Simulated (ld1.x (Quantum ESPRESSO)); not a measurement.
# A TM potential for In, from input to tests

Aim: build the potential from the settings below, then test how well it stands in for the atom: other configurations, scattering, ghost states and the plane-wave cutoff that it needs.

Program: ld1.x (Quantum ESPRESSO) 7.5. Reference atom: PBE, scalar-relativistic, spherical and spin-unpolarised. All values are calculated.

## 1. Settings

Typed settings, in words:

- element: indium (In, Z = 49)
- type: norm-conserving Troullier–Martins (Kleinman–Bylander form)
- frozen core: [Ar] 3d10
- valence charge: 21
- reference configuration: 4s2 4p6 4d10 5s2 5p1
- partial waves: 4p (bound): rc 1.25 bohr; 4d (bound): rc 1.85 bohr; 4s (bound): rc 1.45 bohr
- occupied shells without a wave: 5p, 5s
- local potential: the s channel
- core correction: not asked for

## 2. Generating the potential

In.in

```
 &input
   title='In', zed=49., rel=1, dft='PBE', iswitch=3,
   config='[Kr] 4d10 5s2 5p1',
   nld=3, rlderiv=2.00, eminld=-11.0, emaxld=5.0, deld=0.04
 /
 &inputp
   pseudotype=2, tm=.true., lloc=0,
   nlcc=.false.,
   file_pseudopw='In.UPF', file_wfcaegen='ae.wfc', file_wfcncgen='nc.wfc', file_beta='beta', file_chi='chi'
 /
3
4P  2  1   6.00   0.00  1.25  1.25  0.0
4D  3  2  10.00   0.00  1.85  1.85  0.0
4S  1  0   2.00   0.00  1.45  1.45  0.0
 &test
   configts(1)='4s2 4p6 4d10 5s2 5p1'
 /
```

Started as:

```bash
$ ld1.x < In.in > In.out
```

What the program wrote to In.out (without the banner and most projector matrices):

```text
     Program LD1 v.7.5
     --------------------------- All-electron run ----------------------------

     In
     scalar relativistic calculation

     atomic number is 49.00
     dft =PBE   lsd =0 sic =0 latt =0  beta=0.20 tr2=1.0E-14
     Exchange-correlation= PBE
                           (   1   4   3   4   0   0   0)
     mesh =1241 r(mesh) = 100.30140 a.u. xmin = -7.00 dx = 0.01250
     1 Ry =  13.60569312 eV, c = 137.03599908

     n l     nl                  e(Ry)          e(Ha)          e(eV)
     1 0     1S 1( 2.00)     -2039.9100     -1019.9550    -27754.3892
     2 0     2S 1( 2.00)      -305.4337      -152.7169     -4155.6374
     2 1     2P 1( 6.00)      -274.1375      -137.0687     -3729.8300
     3 0     3S 1( 2.00)       -57.9587       -28.9793      -788.5681
     3 1     3P 1( 6.00)       -47.7106       -23.8553      -649.1352
     4 0     4S 1( 2.00)        -8.7948        -4.3974      -119.6592
     4 1     4P 1( 6.00)        -5.7424        -2.8712       -78.1300
     3 2     3D 1(10.00)       -31.8038       -15.9019      -432.7123
     4 2     4D 1(10.00)        -1.3688        -0.6844       -18.6233
     5 0     5S 1( 2.00)        -0.6035        -0.3017        -8.2110
     5 1     5P 1( 1.00)        -0.1851        -0.0926        -2.5185

     final scf error:  6.5E-15 reached in  26 iterations

     Etot =  -11763.278081 Ry,   -5881.639040 Ha, -160047.551690 eV

     Ekin =   12261.098761 Ry,    6130.549381 Ha,  166820.747093 eV
     Encl =  -28443.021702 Ry,  -14221.510851 Ha, -386987.024767 eV
     Eh   =    4737.642377 Ry,    2368.821188 Ha,   64458.908302 eV
     Exc  =    -318.997517 Ry,    -159.498758 Ha,   -4340.182318 eV

     normalization and overlap integrals

     s(1S/1S) =  1.000000  <r> =   0.0297  <r2> =    0.0012  r(max) =   0.0192
     s(2S/2S) =  1.000000  <r> =   0.1285  <r2> =    0.0195  r(max) =   0.1090
     s(2P/2P) =  1.000000  <r> =   0.1122  <r2> =    0.0154  r(max) =   0.0870
     s(3S/3S) =  1.000000  <r> =   0.3486  <r2> =    0.1390  r(max) =   0.3153
     s(3P/3P) =  1.000000  <r> =   0.3471  <r2> =    0.1399  r(max) =   0.3075
     s(4S/4S) =  1.000000  <r> =   0.8480  <r2> =    0.8143  r(max) =   0.7658
     s(4P/4P) =  1.000000  <r> =   0.9218  <r2> =    0.9725  r(max) =   0.8152
     s(3D/3D) =  1.000000  <r> =   0.3243  <r2> =    0.1250  r(max) =   0.2581
     s(4D/4D) =  1.000000  <r> =   1.1828  <r2> =    1.6828  r(max) =   0.9354
     s(5S/5S) =  1.000000  <r> =   2.6097  <r2> =    7.8334  r(max) =   2.1612
     s(5P/5P) =  1.000000  <r> =   3.7447  <r2> =   16.6771  r(max) =   2.8453

     ------------------------ End of All-electron run ------------------------

     --------------------- Generating NC pseudopotential ---------------------

      Generating local pot.: lloc=0, matching radius rcloc =   1.4500

      Wfc   4P  rcut= 1.263  Using Troullier-Martins method

      Wfc   4D  rcut= 1.837  Using Troullier-Martins method

     ------------------- End of pseudopotential generation -------------------

     [... the all-electron block is printed once more ...]


     Computing logarithmic derivative in   1.99262

       Warning: n=2, l=1 expected 0 nodes, found 1
       Setting wfc to zero for this iteration
       (This warning will only be printed once per wavefunction)

       Warning: n=3, l=2 expected 0 nodes, found 1
       Setting wfc to zero for this iteration
       (This warning will only be printed once per wavefunction)

       Warning: n=2, l=0 expected 1 nodes, found 2
       Setting wfc to zero for this iteration
       (This warning will only be printed once per wavefunction)

     Computing logarithmic derivative in   1.99262
     Computing the partial wave expansion
       no projector for channel:   0
     R is outside the sphere for l=    1 j= 0.00
     R is outside the sphere for l=    2 j= 0.00

     ---------------------- Testing the pseudopotential ----------------------

     In
     scalar relativistic calculation

     atomic number is 49.00   valence charge is 21.00
     dft =PBE   lsd =0 sic =0 latt =0  beta=0.20 tr2=1.0E-14
     mesh =1241 r(mesh) = 100.30140 xmin = -7.00 dx = 0.01250

     n l     nl             e AE (Ry)        e PS (Ry)    De AE-PS (Ry)
     1 0     4S   1( 2.00)       -8.79479       -8.83935        0.04456  !
     2 1     4P   1( 6.00)       -5.74245       -5.78416        0.04171  !
     3 2     4D   1(10.00)       -1.36879       -1.40390        0.03512  !
     2 0     5S   1( 2.00)       -0.60349       -0.90947        0.30597  !
     3 1     5P   1( 1.00)       -0.18511       -0.23726        0.05215  !

     eps = 9.8E-15  iter = 39

     Etot =  -11763.278081 Ry,   -5881.639040 Ha, -160047.551690 eV
     Etotps =  -390.142871 Ry,    -195.071435 Ha,   -5308.164175 eV

     Ekin =     137.090944 Ry,      68.545472 Ha,    1865.217320 eV
     Encl =    -807.925543 Ry,    -403.962771 Ha,  -10992.387002 eV
     Ehrt =     331.840228 Ry,     165.920114 Ha,    4514.916308 eV
     Ecxc =     -33.428145 Ry,     -16.714072 Ha,    -454.813079 eV
     Epseu=     -17.720356 Ry,      -8.860178 Ha,    -241.097723 eV

     ---------------------- End of pseudopotential test ----------------------
```

Run time: 5 s. Hardware: 1 thread of Neoverse-N1, shared host. This counts the later configuration tests of the new file too.

Partial waves on a coarse radial grid (AE all-electron, PS pseudo):

```csv
r (bohr),4s AE,4s PS
0.093,0.4597,0.1949
0.185,-0.3653,0.3832
0.278,-0.7052,0.5645
0.370,-0.2959,0.7301
0.463,0.3328,0.8781
0.555,0.8434,0.9983
0.648,1.1518,1.0849
0.740,1.2688,1.1277
0.833,1.2509,1.1219
0.925,1.1528,1.0676
1.018,1.0145,0.9715
1.110,0.8665,0.8502
1.203,0.7223,0.7182
1.295,0.5933,0.5927
1.388,0.4801,0.4801
1.480,0.3856,0.3856
1.573,0.3065,0.3065
1.665,0.2428,0.2428
1.758,0.1909,0.1909
1.850,0.1498,0.1498
1.943,0.1169,0.1169
2.035,0.0911,0.0911
2.128,0.0707,0.0707
2.220,0.0549,0.0549
2.313,0.0425,0.0425
2.405,0.0329,0.0329
```

(Continued in part 2 of 2.)
